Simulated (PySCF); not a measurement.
# C₄H₈BCl: core binding energies at several levels of theory, part 2 of 4

PySCF 2.14.0. Atoms count from 0.

## 5. Core holes by ΔSCF: PBE0, X2C

What the job is given:

```
{"job": {"kind": "xps", "xc": "PBE0"}, "charge": 0, "multiplicity": 1}
B     -1.987843     0.662690     1.024048
C     -1.169543    -0.151035    -0.023083
C      0.295734    -0.382882     0.296187
Cl     1.001162    -1.583807    -0.870724
C      1.102839     0.871188     0.226012
C      1.735025     1.413968     1.266507
H     -1.585133     0.822269     2.154326
H     -3.082499     1.084390     0.730088
H     -1.705558    -1.125523    -0.047333
H     -1.292196     0.241537    -1.047176
H      0.404461    -0.846019     1.287249
H      1.130540     1.358051    -0.756438
H      1.723546     0.939236     2.252673
H      2.286848     2.352380     1.170528
```

Level: delta-SCF UKS PBE0, pcX-2 on the ionised atom, pcseg-1 elsewhere, spin-free X2C.

What it wrote:

```text
ground state, core basis on atom 0 (B), 159 functions
  cycle   1  E = -643.10627357  |g| = 3.37e-01
  cycle   2  E = -643.10818791  |g| = 3.47e-01
  cycle   3  E = -643.13822866  |g| = 5.64e-02
  cycle   4  E = -643.13882078  |g| = 3.09e-02
  cycle   5  E = -643.13905889  |g| = 8.25e-03
  cycle   6  E = -643.13907483  |g| = 1.56e-03
  cycle   7  E = -643.13907570  |g| = 4.99e-04
  E(ground) = -643.13922776 Eh
hole in B 1s of atom 0
  cycle   1  E = -635.52268444  |g| = 1.15e+00
  cycle   2  E = -633.83860521  |g| = 1.81e+00
  cycle   3  E = -635.75374964  |g| = 4.97e-01
  cycle   4  E = -635.91564641  |g| = 1.29e-01
  cycle   5  E = -635.92510289  |g| = 7.85e-02
  cycle   6  E = -635.92846327  |g| = 4.39e-02
  cycle   7  E = -635.92942299  |g| = 3.35e-02
  cycle   8  E = -635.93007776  |g| = 2.87e-02
  cycle   9  E = -635.93063244  |g| = 2.01e-02
  cycle  10  E = -635.93107438  |g| = 3.59e-03
  cycle  11  E = -635.93110670  |g| = 2.11e-03
  cycle  12  E = -635.93110987  |g| = 1.36e-03
  cycle  13  E = -635.93111102  |g| = 1.29e-03
  cycle  14  E = -635.93111242  |g| = 4.05e-04
  E(ion) = -635.93124901 Eh   <S^2> = 1.0576   hole on atom = 1.000   binding energy = 196.139 eV
ground state, core basis on atom 1 (C), 159 functions
  cycle   1  E = -643.14627514  |g| = 5.76e-02
  cycle   2  E = -643.14626210  |g| = 1.26e-02
  cycle   3  E = -643.14623654  |g| = 1.60e-02
  cycle   4  E = -643.14630223  |g| = 2.29e-03
  cycle   5  E = -643.14630425  |g| = 2.26e-04
  E(ground) = -643.14627456 Eh
hole in C 1s of atom 1
  cycle   1  E = -631.91995357  |g| = 1.52e+00
  cycle   2  E = -631.45967710  |g| = 1.67e+00
  cycle   3  E = -632.43917358  |g| = 3.01e-01
  cycle   4  E = -632.46609228  |g| = 1.70e-01
  cycle   5  E = -632.48031243  |g| = 3.74e-02
  cycle   6  E = -632.48094610  |g| = 1.17e-02
  cycle   7  E = -632.48101791  |g| = 3.05e-03
  cycle   8  E = -632.48102350  |g| = 1.34e-03
  cycle   9  E = -632.48102603  |g| = 4.54e-04
  E(ion) = -632.48098218 Eh   <S^2> = 0.7625   hole on atom = 1.000   binding energy = 290.217 eV
ground state, core basis on atom 2 (C), 159 functions
  cycle   1  E = -643.14919128  |g| = 6.02e-02
  cycle   2  E = -643.14910493  |g| = 2.73e-02
  cycle   3  E = -643.14910963  |g| = 2.68e-02
  cycle   4  E = -643.14928490  |g| = 4.43e-03
  cycle   5  E = -643.14928813  |g| = 3.49e-04
  E(ground) = -643.14909052 Eh
hole in C 1s of atom 2
  cycle   1  E = -631.85238283  |g| = 1.52e+00
  cycle   2  E = -630.89338811  |g| = 2.02e+00
  cycle   3  E = -632.34680127  |g| = 3.97e-01
  cycle   4  E = -632.40156824  |g| = 2.01e-01
  cycle   5  E = -632.42094459  |g| = 6.34e-02
  cycle   6  E = -632.42287504  |g| = 1.15e-02
  cycle   7  E = -632.42296322  |g| = 3.73e-03
  cycle   8  E = -632.42297644  |g| = 1.84e-03
  cycle   9  E = -632.42298330  |g| = 6.43e-04
  cycle  10  E = -632.42298448  |g| = 2.61e-04
  E(ion) = -632.42277695 Eh   <S^2> = 0.7694   hole on atom = 1.000   binding energy = 291.878 eV
ground state, core basis on atom 3 (Cl), 170 functions
  cycle   1  E = -643.33236270  |g| = 3.25e-01
  cycle   2  E = -643.33243151  |g| = 3.97e-02
  cycle   3  E = -643.33232546  |g| = 3.65e-02
  cycle   4  E = -643.33258093  |g| = 1.02e-02
  cycle   5  E = -643.33260573  |g| = 2.24e-03
  cycle   6  E = -643.33260756  |g| = 4.09e-04
  E(ground) = -643.33243949 Eh
hole in Cl 1s of atom 3
  cycle   1  E = -538.25966203  |g| = 5.51e+00
  cycle   2  E = -538.77199630  |g| = 2.07e+00
  cycle   3  E = -539.24543453  |g| = 7.58e-01
  cycle   4  E = -539.46593728  |g| = 2.93e-01
  cycle   5  E = -539.50584041  |g| = 1.39e-01
  cycle   6  E = -539.51502081  |g| = 2.68e-02
  cycle   7  E = -539.51539005  |g| = 7.40e-03
  cycle   8  E = -539.51541760  |g| = 1.68e-03
  cycle   9  E = -539.51541895  |g| = 4.80e-04
  E(ion) = -539.51527857 Eh   <S^2> = 0.7514   hole on atom = 1.000   binding energy = 2825.009 eV
hole in Cl 2p of atom 3
  cycle   1  E = -635.30981238  |g| = 1.66e+00
  cycle   2  E = -635.34019060  |g| = 1.20e+00
  cycle   3  E = -635.72898202  |g| = 3.02e-01
  cycle   4  E = -635.76959891  |g| = 1.38e-01
  cycle   5  E = -635.77801010  |g| = 5.66e-02
  cycle   6  E = -635.77959150  |g| = 1.10e-02
  cycle   7  E = -635.77965022  |g| = 2.11e-03
  cycle   8  E = -635.77965354  |g| = 1.03e-03
  cycle   9  E = -635.77965352  |g| = 2.64e-04
  E(ion) = -635.77948408 Eh   <S^2> = 0.7536   hole on atom = 1.001   binding energy = 205.526 eV
  2p3/2 = 204.827 eV   2p1/2 = 206.479 eV
ground state, core basis on atom 4 (C), 159 functions
  cycle   1  E = -643.14846710  |g| = 5.99e-02
  cycle   2  E = -643.14840131  |g| = 2.59e-02
  cycle   3  E = -643.14840045  |g| = 2.62e-02
  cycle   4  E = -643.14856956  |g| = 4.67e-03
  cycle   5  E = -643.14857464  |g| = 3.18e-04
  E(ground) = -643.14850749 Eh
hole in C 1s of atom 4
  cycle   1  E = -631.90581522  |g| = 1.52e+00
  cycle   2  E = -631.30235676  |g| = 1.78e+00
  cycle   3  E = -632.40517330  |g| = 3.86e-01
  cycle   4  E = -632.45417713  |g| = 1.94e-01
  cycle   5  E = -632.47278699  |g| = 3.60e-02
  cycle   6  E = -632.47345259  |g| = 1.08e-02
  cycle   7  E = -632.47356581  |g| = 5.08e-03
  cycle   8  E = -632.47363545  |g| = 3.45e-03
  cycle   9  E = -632.47367799  |g| = 1.76e-03
  cycle  10  E = -632.47368963  |g| = 7.34e-04
  cycle  11  E = -632.47369011  |g| = 2.47e-04
  E(ion) = -632.47363707 Eh   <S^2> = 0.7907   hole on atom = 1.000   binding energy = 290.478 eV
ground state, core basis on atom 5 (C), 159 functions
  cycle   1  E = -643.14775119  |g| = 5.97e-02
  cycle   2  E = -643.14759128  |g| = 3.11e-02
  cycle   3  E = -643.14756595  |g| = 3.25e-02
  cycle   4  E = -643.14783564  |g| = 1.55e-03
  cycle   5  E = -643.14783528  |g| = 2.40e-04
  E(ground) = -643.14765011 Eh
hole in C 1s of atom 5
  cycle   1  E = -631.91457931  |g| = 1.51e+00
  cycle   2  E = -631.22104225  |g| = 1.77e+00
  cycle   3  E = -632.41317305  |g| = 3.52e-01
  cycle   4  E = -632.46765253  |g| = 1.67e-01
  cycle   5  E = -632.48394650  |g| = 6.20e-02
  cycle   6  E = -632.48575114  |g| = 1.61e-02
  cycle   7  E = -632.48593081  |g| = 4.28e-03
  cycle   8  E = -632.48596774  |g| = 2.51e-03
  cycle   9  E = -632.48598485  |g| = 1.78e-03
  cycle  10  E = -632.48598941  |g| = 5.04e-04
  cycle  11  E = -632.48599058  |g| = 1.87e-04
  E(ion) = -632.48583655 Eh   <S^2> = 0.7786   hole on atom = 1.000   binding energy = 290.123 eV
```

Wall time 62 s (1 thread of Arm Neoverse V1, shared host); peak memory 0.66 GiB.

Binding energies by hole, beside the orbital energy of the ground state; the difference holds orbital relaxation and, for a density functional, its self-interaction error:

```tsv
hole	stands for	environment	ΔSCF (eV; 2p as the shell's mean)	−ε (eV)	⟨S²⟩
B1s on B0	B0	boron bonded to C, 2 H	196.14 (doubtful)	185.2	1.058
C1s on C1	C1	sp3 CH2 bonded to B	290.22	278.5	0.762
C1s on C2	C2	allylic sp3 CH bonded to Cl	291.88	280.4	0.769
Cl1s on Cl3	Cl3	chlorine bonded to C	2825.01	2776.7	0.751
Cl2p on Cl3	Cl3	chlorine bonded to C	205.38	197.1	0.754
C1s on C4	C4	alkene CH	290.48	278.9	0.791
C1s on C5	C5	terminal =CH2 carbon	290.12	278.7	0.779
```

Doubtful: the ion did not converge, its hole moved, or its ⟨S²⟩ is well above 0.75.

With the spin-orbit splitting: Cl3 2p3/2 204.83, 2p1/2 206.48 eV. The table gives each 2p level as the mean over the whole 2p shell (two parts 2p3/2, one part 2p1/2), which differs a little from the single hole in the log.

## 6. Core holes by ΔSCF: PBE, X2C

Same as in step 5 but for these lines:

```diff
@@ -1,2 +1,2 @@
-{"job": {"kind": "xps", "xc": "PBE0"}, "charge": 0, "multiplicity": 1}
+{"job": {"kind": "xps", "xc": "PBE"}, "charge": 0, "multiplicity": 1}
 B     -1.987843     0.662690     1.024048
```

Method: delta-SCF UKS PBE, pcX-2 on the ionised atom, pcseg-1 elsewhere, spin-free X2C.

What it wrote:

```text
ground state, core basis on atom 0 (B), 159 functions
  cycle   1  E = -643.01523591  |g| = 4.48e-01
  cycle   2  E = -642.97660826  |g| = 5.91e-01
  cycle   3  E = -643.07367978  |g| = 6.04e-02
  cycle   4  E = -643.07445833  |g| = 3.31e-02
  cycle   5  E = -643.07471134  |g| = 1.72e-02
  cycle   6  E = -643.07478978  |g| = 3.44e-03
  cycle   7  E = -643.07479280  |g| = 1.32e-03
  cycle   8  E = -643.07479338  |g| = 2.23e-04
  E(ground) = -643.07501716 Eh
hole in B 1s of atom 0
  cycle   1  E = -635.46869817  |g| = 1.16e+00
  cycle   2  E = -633.06966911  |g| = 2.17e+00
  cycle   3  E = -635.67407627  |g| = 5.33e-01
  cycle   4  E = -634.77445764  |g| = 9.70e-01
  cycle   5  E = -635.82498394  |g| = 2.59e-01
  cycle   6  E = -635.77836422  |g| = 3.48e-01
  cycle   7  E = -635.84886888  |g| = 2.11e-01
  cycle   8  E = -635.79292430  |g| = 3.08e-01
  cycle   9  E = -635.80789462  |g| = 2.77e-01
  cycle  10  E = -635.88798632  |g| = 6.96e-02
  cycle  11  E = -635.83690467  |g| = 2.22e-01
  cycle  12  E = -635.83025083  |g| = 2.32e-01
  cycle  13  E = -635.82934449  |g| = 2.32e-01
  cycle  14  E = -635.85646247  |g| = 1.84e-01
  cycle  15  E = -635.82023011  |g| = 2.48e-01
  cycle  16  E = -635.81719143  |g| = 2.54e-01
  cycle  17  E = -635.81582412  |g| = 2.56e-01
  cycle  18  E = -635.81717299  |g| = 2.53e-01
  cycle  19  E = -635.82473968  |g| = 2.41e-01
  cycle  20  E = -635.88722248  |g| = 8.01e-02
  cycle  21  E = -635.89286021  |g| = 2.71e-02
  cycle  22  E = -635.86602520  |g| = 1.52e-01
  cycle  23  E = -635.86927173  |g| = 1.53e-01
  cycle  24  E = -635.88207902  |g| = 1.07e-01
  cycle  25  E = -635.89355211  |g| = 6.32e-03
  cycle  26  E = -635.89352771  |g| = 7.79e-03
  cycle  27  E = -635.89352273  |g| = 8.16e-03
  cycle  28  E = -635.89354386  |g| = 6.74e-03
  cycle  29  E = -635.89358461  |g| = 2.14e-03
  cycle  30  E = -635.89358868  |g| = 6.57e-04
  cycle  31  E = -635.89358870  |g| = 6.71e-04
  cycle  32  E = -635.89358937  |g| = 1.99e-04
  E(ion) = -635.89378933 Eh   <S^2> = 1.1621   hole on atom = 1.000   binding energy = 195.411 eV
ground state, core basis on atom 1 (C), 159 functions
  cycle   1  E = -643.08143703  |g| = 7.21e-02
  cycle   2  E = -643.08135342  |g| = 2.24e-02
  cycle   3  E = -643.08116095  |g| = 3.49e-02
  cycle   4  E = -643.08146802  |g| = 7.49e-03
  cycle   5  E = -643.08148242  |g| = 9.85e-04
  cycle   6  E = -643.08148496  |g| = 2.87e-04
  E(ground) = -643.08143998 Eh
hole in C 1s of atom 1
  cycle   1  E = -631.86595880  |g| = 1.53e+00
  cycle   2  E = -630.54844298  |g| = 2.21e+00
  cycle   3  E = -632.31527586  |g| = 4.70e-01
  cycle   4  E = -632.32892724  |g| = 4.34e-01
  cycle   5  E = -632.42291000  |g| = 1.10e-01
  cycle   6  E = -632.42793463  |g| = 4.87e-02
  cycle   7  E = -632.42918282  |g| = 1.18e-02
  cycle   8  E = -632.42925355  |g| = 2.58e-03
  cycle   9  E = -632.42925687  |g| = 8.45e-04
  cycle  10  E = -632.42925741  |g| = 2.66e-04
  E(ion) = -632.42919389 Eh   <S^2> = 0.7603   hole on atom = 1.000   binding energy = 289.862 eV
ground state, core basis on atom 2 (C), 159 functions
  cycle   1  E = -643.08379666  |g| = 7.45e-02
  cycle   2  E = -643.08340451  |g| = 4.50e-02
  cycle   3  E = -643.08304847  |g| = 5.77e-02
  cycle   4  E = -643.08387180  |g| = 1.31e-02
  cycle   5  E = -643.08391783  |g| = 1.27e-03
  cycle   6  E = -643.08391676  |g| = 2.83e-04
  E(ground) = -643.08363489 Eh
hole in C 1s of atom 2
  cycle   1  E = -631.80345741  |g| = 1.53e+00
  cycle   2  E = -629.35284425  |g| = 2.66e+00
  cycle   3  E = -632.19036368  |g| = 5.65e-01
  cycle   4  E = -632.22641877  |g| = 4.97e-01
  cycle   5  E = -632.36175940  |g| = 1.57e-01
  cycle   6  E = -632.37413726  |g| = 4.12e-02
  cycle   7  E = -632.37497584  |g| = 1.55e-02
  cycle   8  E = -632.37510256  |g| = 4.57e-03
  cycle   9  E = -632.37511878  |g| = 9.18e-04
  cycle  10  E = -632.37511917  |g| = 5.33e-04
  cycle  11  E = -632.37511917  |g| = 2.02e-04
  E(ion) = -632.37482785 Eh   <S^2> = 0.7643   hole on atom = 1.000   binding energy = 291.401 eV
ground state, core basis on atom 3 (Cl), 170 functions
  cycle   1  E = -643.26929436  |g| = 4.14e-01
  cycle   2  E = -643.26926686  |g| = 5.89e-02
  cycle   3  E = -643.26867831  |g| = 6.72e-02
  cycle   4  E = -643.26952220  |g| = 2.15e-02
  cycle   5  E = -643.26963304  |g| = 6.82e-03
  cycle   6  E = -643.26964400  |g| = 1.95e-03
  cycle   7  E = -643.26964480  |g| = 2.18e-04
  E(ground) = -643.26946959 Eh
hole in Cl 1s of atom 3
  cycle   1  E = -538.24114976  |g| = 5.56e+00
  cycle   2  E = -537.87510129  |g| = 2.59e+00
  cycle   3  E = -532.36789858  |g| = 2.72e+00
  cycle   4  E = -539.38754898  |g| = 4.15e-01
  cycle   5  E = -539.41761288  |g| = 4.06e-01
  cycle   6  E = -539.49348158  |g| = 1.56e-01
  cycle   7  E = -539.50365177  |g| = 7.48e-02
  cycle   8  E = -539.50639508  |g| = 2.05e-02
  cycle   9  E = -539.50662739  |g| = 2.78e-03
  cycle  10  E = -539.50663305  |g| = 8.28e-04
  cycle  11  E = -539.50663261  |g| = 2.23e-04
  E(ion) = -539.50648505 Eh   <S^2> = 0.7510   hole on atom = 1.000   binding energy = 2823.535 eV
hole in Cl 2p of atom 3
  cycle   1  E = -635.25817048  |g| = 1.67e+00
  cycle   2  E = -634.52085589  |g| = 1.69e+00
  cycle   3  E = -635.43370818  |g| = 7.09e-01
  cycle   4  E = -635.69310266  |g| = 2.68e-01
  cycle   5  E = -635.70642646  |g| = 2.17e-01
  cycle   6  E = -635.73059995  |g| = 5.11e-02
  cycle   7  E = -635.73197468  |g| = 1.01e-02
  cycle   8  E = -635.73202320  |g| = 2.63e-03
  cycle   9  E = -635.73202668  |g| = 7.33e-04
  cycle  10  E = -635.73202697  |g| = 1.53e-04
  E(ion) = -635.73184387 Eh   <S^2> = 0.7521   hole on atom = 1.001   binding energy = 205.109 eV
  2p3/2 = 204.366 eV   2p1/2 = 206.036 eV
ground state, core basis on atom 4 (C), 159 functions
  cycle   1  E = -643.08357868  |g| = 7.40e-02
  cycle   2  E = -643.08315693  |g| = 4.59e-02
  cycle   3  E = -643.08265702  |g| = 6.29e-02
  cycle   4  E = -643.08366917  |g| = 1.14e-02
  cycle   5  E = -643.08370206  |g| = 7.53e-04
  cycle   6  E = -643.08370441  |g| = 1.33e-04
  E(ground) = -643.08361053 Eh
hole in C 1s of atom 4
  cycle   1  E = -631.85520452  |g| = 1.53e+00
  cycle   2  E = -629.30522177  |g| = 2.49e+00
  cycle   3  E = -632.10720999  |g| = 6.74e-01
  cycle   4  E = -632.22819050  |g| = 6.01e-01
  cycle   5  E = -632.40960845  |g| = 1.54e-01
  cycle   6  E = -632.42069234  |g| = 6.63e-02
  cycle   7  E = -632.42276100  |g| = 2.12e-02
  cycle   8  E = -632.42298588  |g| = 6.35e-03
  cycle   9  E = -632.42301037  |g| = 2.06e-03
  cycle  10  E = -632.42301507  |g| = 1.06e-03
  cycle  11  E = -632.42301688  |g| = 4.17e-04
  E(ion) = -632.42295027 Eh   <S^2> = 0.7743   hole on atom = 1.000   binding energy = 290.091 eV
ground state, core basis on atom 5 (C), 159 functions
  cycle   1  E = -643.08313113  |g| = 7.43e-02
  cycle   2  E = -643.08240228  |g| = 5.66e-02
  cycle   3  E = -643.08192119  |g| = 7.00e-02
  cycle   4  E = -643.08325186  |g| = 4.13e-03
  cycle   5  E = -643.08325653  |g| = 7.81e-04
  cycle   6  E = -643.08325538  |g| = 2.63e-04
  E(ground) = -643.08302596 Eh
hole in C 1s of atom 5
  cycle   1  E = -631.86437814  |g| = 1.52e+00
  cycle   2  E = -629.53827086  |g| = 2.36e+00
  cycle   3  E = -632.10712864  |g| = 7.13e-01
  cycle   4  E = -632.32337420  |g| = 4.76e-01
  cycle   5  E = -632.41491101  |g| = 2.04e-01
  cycle   6  E = -632.43487899  |g| = 5.02e-02
  cycle   7  E = -632.43615303  |g| = 1.44e-02
  cycle   8  E = -632.43623650  |g| = 6.18e-03
  cycle   9  E = -632.43626051  |g| = 1.39e-03
  cycle  10  E = -632.43626186  |g| = 5.14e-04
  cycle  11  E = -632.43626213  |g| = 2.91e-04
  E(ion) = -632.43606374 Eh   <S^2> = 0.7693   hole on atom = 1.000   binding energy = 289.719 eV
```

Wall time 37 s (1 thread of Arm Neoverse V1, shared host); peak memory 0.64 GiB.

The holes in one table. −ε is the ground-state orbital energy:

```tsv
hole	stands for	environment	ΔSCF (eV; 2p as the shell's mean)	−ε (eV)	⟨S²⟩
B1s on B0	B0	boron bonded to C, 2 H	195.41 (doubtful)	177.6	1.162
C1s on C1	C1	sp3 CH2 bonded to B	289.86	269.3	0.760
C1s on C2	C2	allylic sp3 CH bonded to Cl	291.40	271.1	0.764
Cl1s on Cl3	Cl3	chlorine bonded to C	2823.53	2748.0	0.751
Cl2p on Cl3	Cl3	chlorine bonded to C	204.92	189.8	0.752
C1s on C4	C4	alkene CH	290.09	269.7	0.774
C1s on C5	C5	terminal =CH2 carbon	289.72	269.4	0.769
```

Doubtful: the ion did not converge, its hole moved, or its ⟨S²⟩ is well above 0.75.

With the spin-orbit splitting: Cl3 2p3/2 204.37, 2p1/2 206.04 eV. The table gives each 2p level as the mean over the whole 2p shell (two parts 2p3/2, one part 2p1/2), which differs a little from the single hole in the log.

(Part 2 of 4 ends here.)
